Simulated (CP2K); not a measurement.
**BBrCl2 (bromodichloroborane) at r2SCAN/TZV2P-MOLOPT-SCAN-GTH (core potential)**

Wanted: a single-point energy of BBrCl2 (bromodichloroborane). 

The calculation is run with CP2K 2026.2.

**1. The molecule**

BBrCl2: 4 atoms, total charge 0, spin state singlet. SMILES: `ClB(Cl)Br`. The coordinates come from a PBE0-D4/def2-TZVP relaxation.

Bond lengths: Cl1–B2 1.735 Å, B2–Cl3 1.735 Å, B2–Br4 1.901 Å. Angles: Cl1–B2–Cl3 120.1°, Cl1–B2–Br4 119.9°, Cl3–B2–Br4 119.9°.

**2. A single-point energy at r2SCAN/TZV2P-MOLOPT-SCAN-GTH (core potential)**

job.inp

```
&GLOBAL
  PROJECT job
  RUN_TYPE ENERGY
  PRINT_LEVEL MEDIUM
&END GLOBAL

&FORCE_EVAL
  METHOD QUICKSTEP
  &DFT
    BASIS_SET_FILE_NAME BASIS_MOLOPT_UZH
    POTENTIAL_FILE_NAME POTENTIAL_UZH
    &QS
      METHOD GPW
      EPS_DEFAULT 1.0E-10
    &END QS
    &MGRID
      CUTOFF 550
      REL_CUTOFF 50
      NGRIDS 4
    &END MGRID
    &POISSON
      PERIODIC NONE
      POISSON_SOLVER MULTIPOLE
    &END POISSON
    &SCF
      SCF_GUESS ATOMIC
      EPS_SCF 1.0E-06
      MAX_SCF 40
      &OT
        MINIMIZER DIIS
        PRECONDITIONER FULL_SINGLE_INVERSE
      &END OT
      &OUTER_SCF
        EPS_SCF 1.0E-06
        MAX_SCF 8
      &END OUTER_SCF
    &END SCF
    &XC
      &XC_FUNCTIONAL
        &MGGA_X_R2SCAN
        &END MGGA_X_R2SCAN
        &MGGA_C_R2SCAN
        &END MGGA_C_R2SCAN
      &END XC_FUNCTIONAL
    &END XC
    &PRINT
      &MOMENTS
        PERIODIC F
        REFERENCE COM
        MAX_MOMENT 1
      &END MOMENTS
      &MO_CUBES
        NLUMO 1
        NHOMO -1
        WRITE_CUBE F
      &END MO_CUBES
      &HIRSHFELD OFF
      &END HIRSHFELD
    &END PRINT
  &END DFT
  &SUBSYS
    &CELL
      ABC 8.6 9.7 9.7
      PERIODIC NONE
    &END CELL
    &COORD
      UNIT bohr
      Cl     1.1000096     1.2585576     2.8549982
      B      0.0702978    -0.0719986     0.0417629
      Cl     0.8396053    -3.1732281    -0.6908839
      Br    -1.9050329     1.8729076    -2.2442387
    &END COORD
    &TOPOLOGY
      &CENTER_COORDINATES
      &END CENTER_COORDINATES
    &END TOPOLOGY
    &KIND Cl
      BASIS_SET TZV2P-MOLOPT-SCAN-GTH-q7
      POTENTIAL GTH-SCAN-q7
    &END KIND
    &KIND B
      BASIS_SET TZV2P-MOLOPT-SCAN-GTH-q3
      POTENTIAL GTH-SCAN-q3
    &END KIND
    &KIND Br
      BASIS_SET TZV2P-MOLOPT-SCAN-GTH-q7
      POTENTIAL GTH-SCAN-q7
    &END KIND
  &END SUBSYS
&END FORCE_EVAL
```

Command:

```
$ OMP_NUM_THREADS=1 cp2k.psmp job.inp > job.out
```

Log:

```text
CP2K| version string:                                       CP2K version 2026.2
[...]
 GLOBAL| Method name                                                        CP2K
[...]
 GLOBAL| Run type                                                         ENERGY
[...]
 DFT| Spin restricted Kohn-Sham (RKS) calculation                            RKS
 DFT| Multiplicity                                                             1
[...]
 DFT| Charge                                                                   0
[...]
 FUNCTIONAL| MGGA_X_R2SCAN:
[...]
 FUNCTIONAL| MGGA_C_R2SCAN:
[...]
 QS| Method:                                                                 GPW
[...]
 QS| Density cutoff [a.u.]:                                                275.0
[...]
 QS| Relative density cutoff [a.u.]:                                        25.0
[...]
                             - Atoms:                                          4
[...]
                             - Spherical basis functions:                    116
[...]
 Number of electrons:                                                         24
[...]
     1 OT DIIS     0.80E-01    4.0     0.11062945       -44.9765506507 -4.50E+01
[...]
    26 OT DIIS     0.80E-01    5.4     0.00000070       -46.3878265157 -1.98E-10
  *** SCF run converged in    26 steps ***
[...]
  Overlap energy of the core charge distribution:               0.00000029491382
  Self energy of the core charge distribution:               -102.54483017831997
  Core Hamiltonian energy:                                     23.78968336244718
  Hartree energy:                                              41.89902494544028
  Exchange-correlation energy:                                 -9.53170494015657
  Total energy:                                               -46.38782651567526
[...]
                     Mulliken Population Analysis
 #  Atom  Element  Kind  Atomic population                           Net charge
       1     Cl       1          7.235022                             -0.235022
       2     B        2          2.388157                              0.611843
       3     Cl       1          7.234449                             -0.234449
       4     Br       3          7.142371                             -0.142371
 # Total charge                             24.000000                  0.000000
[...]
  Dipole moment [Debye]
    X=  0.4085486E-01 Y= -0.4911439E-01 Z=  0.5033981E-01  Total=      0.0813354
[...]
 HOMO - LUMO gap [eV] :    5.242152
 ENERGY| Total FORCE_EVAL ( QS ) energy [hartree]            -46.387826515675258
[...]
```

Run time: 2.1 min. Hardware: 1 thread of Arm Neoverse N1, shared host; peak memory 1.1 GiB.

**3. Results**

At r2SCAN/TZV2P-MOLOPT-SCAN-GTH (core potential):

| quantity | value |
| --- | --- |
| total energy | -46.38783 Eh |
| dipole moment | 0.08 D |
| HOMO energy | -7.56 eV |
| LUMO energy | -2.31 eV |
| HOMO–LUMO gap | 5.24 eV |

**Reading.** Mulliken charges run from -0.24 on Cl1 to +0.61 on B2; they depend strongly on the basis.
